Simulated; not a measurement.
Program: an electronic-structure code.

Input file:

```yaml
crystal:
  lattice:
    - [-4.044, -4.044, 0.0]
    - [4.044, -4.044, 0.0]
    - [0.0, 0.0, 5.238]
  atoms:
    - { symbol: B, position: [0.41626843, 0.41353218, 0.00840913] }
    - { symbol: Si, position: [-0.00013404, 0.50334779, 0.2675568] }
    - { symbol: O, position: [0.18986044, 0.51304917, 0.00832374] }
    - { symbol: O, position: [0.01469245, 0.20021683, 0.26088813] }
    - { symbol: O, position: [0.80647971, 0.48591531, 0.00528858] }
    - { symbol: O, position: [-0.01435899, 0.80458081, 0.26048736] }
    - { symbol: Si, position: [0.00316763, 0.50104913, 0.74775286] }
    - { symbol: O, position: [0.20366804, 0.51841003, 0.50594447] }
    - { symbol: O, position: [0.01416663, 0.19724079, 0.76189394] }
    - { symbol: O, position: [0.80520961, 0.49897547, 0.50850943] }
    - { symbol: O, position: [-0.01112679, 0.80575434, 0.76225774] }
    - { symbol: Si, position: [0.00398373, 0.00165171, 0.01290793] }
    - { symbol: Si, position: [0.49920608, 0.05190214, 0.2678049] }
    - { symbol: O, position: [0.69865748, 0.02057831, 0.02173726] }
    - { symbol: O, position: [0.57182238, 0.63361298, -0.01102273] }
    - { symbol: O, position: [0.30902219, -0.0283275, 0.02580813] }
    - { symbol: O, position: [0.47480789, 0.33520105, 0.25259488] }
    - { symbol: Si, position: [0.00084585, 0.00169543, 0.51099225] }
    - { symbol: Si, position: [0.50263372, 0.0146276, 0.76353039] }
    - { symbol: O, position: [0.69585328, 0.01749471, 0.50599269] }
    - { symbol: O, position: [0.53268655, 0.70768759, 0.7566202] }
    - { symbol: O, position: [0.30928578, -0.02218715, 0.50779455] }
    - { symbol: O, position: [0.46835075, 0.30078227, 0.77975304] }
total_charge: 1
basis:
  ecutwfc: 420.0
kpoints:
  mp_grid: { grid: [2, 2, 2] }
hamiltonian:
  xc: pbesol
  pseudopotentials: { kind: paw, paw: { folder: soft_1 } }
scf:
  occupations: { method: gaussian, width: 0.05 }
  lower_state_search: "off"
  max_iter: 2
neb:
  images: 7
  f_tol: 0.03
  initial_path: idpp
  max_iterations: 8
  final_atoms:
    - { symbol: B, position: [0.5, 0.5, 0.5] }
    - { symbol: Si, position: [0.0, 0.5, 0.25007617] }
    - { symbol: O, position: [0.19672193, 0.5, 0.0] }
    - { symbol: O, position: [0.0, 0.19631122, 0.25134099] }
    - { symbol: O, position: [0.80327807, 0.5, 0.0] }
    - { symbol: O, position: [0.0, 0.80368878, 0.25134099] }
    - { symbol: Si, position: [0.0, 0.5, 0.74992383] }
    - { symbol: O, position: [0.20006801, 0.5, 0.5] }
    - { symbol: O, position: [0.0, 0.19631122, 0.74865901] }
    - { symbol: O, position: [0.79993199, 0.5, 0.5] }
    - { symbol: O, position: [0.0, 0.80368878, 0.74865901] }
    - { symbol: Si, position: [0.0, 0.0, 0.0] }
    - { symbol: Si, position: [0.5, 0.0, 0.24830909] }
    - { symbol: O, position: [0.69529997, 0.0, 0.0] }
    - { symbol: O, position: [0.5, 0.6918334, 0.28454439] }
    - { symbol: O, position: [0.30470003, 0.0, 0.0] }
    - { symbol: O, position: [0.5, 0.3081666, 0.28454439] }
    - { symbol: Si, position: [0.0, 0.0, 0.5] }
    - { symbol: Si, position: [0.5, 0.0, 0.75169091] }
    - { symbol: O, position: [0.69816776, 0.0, 0.5] }
    - { symbol: O, position: [0.5, 0.6918334, 0.71545561] }
    - { symbol: O, position: [0.30183224, 0.0, 0.5] }
    - { symbol: O, position: [0.5, 0.3081666, 0.71545561] }
  order_check: false
```

Launched with:

```bash
$ dft run input.yaml --threads 1 --pin off --max-ram 3072MiB --backend cpu --events-out ev --progress --plain --runs-dir out
```

Problem. What does the program answer?

Solution. The calculation stopped without meeting its thresholds.

```
[...]
Error: did not converge after 2 iterations: dr2 = 1.04e1 (threshold 1.00e-7), under the density mixer `msr1`, which `scf.mixing.algorithm: auto` chose by the deck's other keys (type `scf.mixing.algorithm: msr1` to keep it); raise `scf.max_iter`, which need not help a stalled SCF, or adjust the mixing (`scf.mixing`) or, under a smearing, its width (`scf.occupations.width`, in either direction: another width is another result); this run sums exchange and correlation on more points than the dense …
```

Time and hardware: a run of the calculation behind this (23 atoms in its input, 2 SCF iterations) lasted 4.3 s of wall time on one thread of Arm Neoverse V2, with a peak memory of 0.41 GiB. The host was shared, so the time is rough. The program was a development build.
